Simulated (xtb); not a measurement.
# ScNH3ClO (SMILES [NH2][Sc]([OH])[Cl]): GFN2-xTB

Aim: the vertical singlet–triplet gap of ScNH3ClO at GFN2-xTB, from 2 runs. 

The calculation is run with xtb 6.7.1.

7 further runs of the same task are left out: 1 for a known fault of the program, 1 that didn't finish, 5 set aside as unsound or not needed.

### Step 1. The system as given

The species is ScNH3ClO (7 atoms), meant as a singlet with charge 0. As SMILES, `[NH2][Sc]([OH])[Cl]`. The shape is that of a PBE0-D4/def2-TZVP optimisation. This is one conformer, not always the lowest.

Bond lengths: N1–Sc2 1.963 Å, Sc2–O3 1.851 Å, Sc2–Cl4 2.329 Å, N1–H5 1.013 Å, N1–H6 1.012 Å, O3–H7 0.953 Å. Angles: N1–Sc2–O3 114.7°, N1–Sc2–Cl4 118.3°, O3–Sc2–Cl4 127.0°, Sc2–N1–H5 125.3°, Sc2–N1–H6 126.8°, Sc2–O3–H7 168.5°, H5–N1–H6 107.9°.

### Step 2. Energy and gradient at GFN2-xTB

Contents of mol.coord:

```
$coord
     -1.352665960007      2.360645874883     -0.117540964952  n
     -0.054802057614     -1.099631631920     -0.432180364702  sc
      2.853108502960     -1.743839267805      1.403688565372  o
     -2.248585115692     -3.922693489498     -2.999184332394  cl
     -2.917359191197      3.037356800111     -0.987759845342  h
     -0.599988044569      3.776050742227      0.924076074942  h
      4.320291866119     -2.407700055386      2.209089839688  h
$end
```

Command:

```
xtb mol.coord --gfn 2 --uhf 0 --grad --parallel 1 > run.log 2> xtb.err
```

The log of the run:

```text
* xtb version 6.7.1
[...]
          :  # basis functions                  31          :
[...]
          :  # electrons                        24          :
[...]
          :  Hamiltonian                  GFN2-xTB          :
[...]
          :  net charge                          0          :
          :  unpaired electrons                  0          :
[...]
   *** convergence criteria satisfied after 17 iterations ***
[...]
         ::                     SUMMARY                     ::
         :::::::::::::::::::::::::::::::::::::::::::::::::::::
         :: total energy             -14.145948142500 Eh    ::
         :: gradient norm              0.028386082490 Eh/a0 ::
         :: HOMO-LUMO gap              1.635661616828 eV    ::
         ::.................................................::
         :: SCC energy               -14.224848225871 Eh    ::
         :: -> isotropic ES            0.123558749488 Eh    ::
         :: -> anisotropic ES          0.002861428706 Eh    ::
         :: -> anisotropic XC         -0.007175119984 Eh    ::
         :: -> dispersion             -0.003368818713 Eh    ::
         :: repulsion energy           0.078900083372 Eh    ::
         :: add. restraining           0.000000000000 Eh    ::
         :: total charge              -0.000000000000 e     ::
         :::::::::::::::::::::::::::::::::::::::::::::::::::::
[...]
        12        2.0000           -0.3800832             -10.3426 (HOMO)
        13                         -0.3199737              -8.7069 (LUMO)
[...]
     #   Z          covCN         q      C6AA      α(0)
     1   7          2.473    -0.493    33.165     8.552
     2  21          2.213     0.880   193.052    31.033
     3   8          1.511    -0.652    26.572     6.952
     4  17          0.736    -0.406   112.111    16.196
     5   1          0.869     0.181     1.205     1.719
     6   1          0.868     0.183     1.198     1.714
     7   1          0.808     0.307     0.701     1.315
[...]
     #   Z sym  total        # sym  WBO       # sym  WBO       # sym  WBO
 ---------------------------------------------------------------------------
     1   7      3.072 --     2      1.096     6      0.919     5      0.910
     2  21      3.090 --     1      1.096     3      0.984     4      0.895
     3   8      1.988 --     2      0.984     7      0.881
     4  17      1.035 --     2      0.895
     5   1      0.967 --     1      0.910
     6   1      0.967 --     1      0.919
     7   1      0.906 --     3      0.881
 ---------------------------------------------------------------------------
[...]
molecular dipole:
                 x           y           z       tot (Debye)
 q only:        0.356       1.100       0.646
   full:        0.632       0.868       0.759       3.343
molecular quadrupole (traceless):
[...]
          | TOTAL ENERGY              -14.145948142500 Eh   |
          | GRADIENT NORM               0.028386082490 Eh/α |
          | HOMO-LUMO GAP               1.635661616828 eV   |
           -------------------------------------------------
[...]
```

Standard error:

```text
normal termination of xtb
```

Run time: 0.022 s. Hardware: 1 thread of Arm Neoverse V2, shared host.

### Step 3. The triplet, same level

Contents of start.xyz:

```xyz
7

N     -0.71580     1.24920    -0.06220
Sc    -0.02900    -0.58190    -0.22870
O      1.50980    -0.92280     0.74280
Cl    -1.18990    -2.07580    -1.58710
H     -1.54380     1.60730    -0.52270
H     -0.31750     1.99820     0.48900
H      2.28620    -1.27410     1.16900
```

Command:

```
xtb --gfn 2 --grad -u 2 -- start.xyz > run.log
```

The log of the run (excerpt; [...] marks lines left out):

```text
* xtb version 6.7.1
[...]
          :  # basis functions                  31          :
[...]
          :  # electrons                        24          :
[...]
          :  Hamiltonian                  GFN2-xTB          :
[...]
          :  net charge                          0          :
          :  unpaired electrons                  2          :
[...]
   *** convergence criteria satisfied after 33 iterations ***
[...]
         ::                     SUMMARY                     ::
         :::::::::::::::::::::::::::::::::::::::::::::::::::::
         :: total energy             -14.031049080060 Eh    ::
         :: gradient norm              0.025173035343 Eh/a0 ::
         :: HOMO-LUMO gap              0.052376627641 eV    ::
         ::.................................................::
         :: SCC energy               -14.109949163434 Eh    ::
         :: -> isotropic ES            0.071527665373 Eh    ::
         :: -> anisotropic ES         -0.000877400579 Eh    ::
         :: -> anisotropic XC         -0.000819267389 Eh    ::
         :: -> dispersion             -0.003230885227 Eh    ::
         :: repulsion energy           0.078900083374 Eh    ::
         :: add. restraining           0.000000000000 Eh    ::
         :: total charge               0.000000000071 e     ::
         :::::::::::::::::::::::::::::::::::::::::::::::::::::
[...]
        13        0.7233           -0.2619346              -7.1276 (HOMO)
        14        0.2564           -0.2600098              -7.0752 (LUMO)
[...]
molecular dipole:
                 x           y           z       tot (Debye)
 q only:        0.004       1.067       0.384
   full:        0.227       1.170       0.579       3.367
molecular quadrupole (traceless):
[...]
          | TOTAL ENERGY              -14.031049080060 Eh   |
          | GRADIENT NORM               0.025173035343 Eh/α |
          | HOMO-LUMO GAP               0.052376627641 eV   |
           -------------------------------------------------
[...]
```

Standard error:

```text
normal termination of xtb
```

It took 0.025 s on 1 thread of Arm Neoverse V2, shared host.

### Step 4. Results

At GFN2-xTB:

| quantity | value |
| --- | --- |
| singlet: total energy | -14.14595 Eh |
| singlet: dipole moment | 3.34 D |
| singlet: HOMO energy | -10.34 eV |
| singlet: LUMO energy | -8.71 eV |
| singlet: HOMO–LUMO gap | 1.64 eV |
| singlet: dispersion energy | -8.84 kJ/mol |
| singlet: largest force on an atom | 0.860 eV/Å |
| singlet: mean polarisability (D4 model) | 67.5 bohr³ |
| triplet: total energy | -14.03105 Eh |
| triplet: dipole moment | 3.37 D |
| triplet: HOMO energy (partly filled) | -7.13 eV |
| triplet: LUMO energy | -7.08 eV |
| triplet: dispersion energy | -8.48 kJ/mol |
| triplet: largest force on an atom | 1.041 eV/Å |
| triplet: mean polarisability (D4 model) | 67.0 bohr³ |
| vertical energy of the triplet above the singlet | 3.127 eV |

In words: The method runs without spin polarisation, so open shells lack the exchange term that lowers high spin: such gaps come out too high and can have the wrong sign. The largest force (singlet) is 0.86 eV/Å: the shape isn't a stationary point for this species at this level. At this shape the triplet lies 3.13 eV (302 kJ/mol) above the singlet.
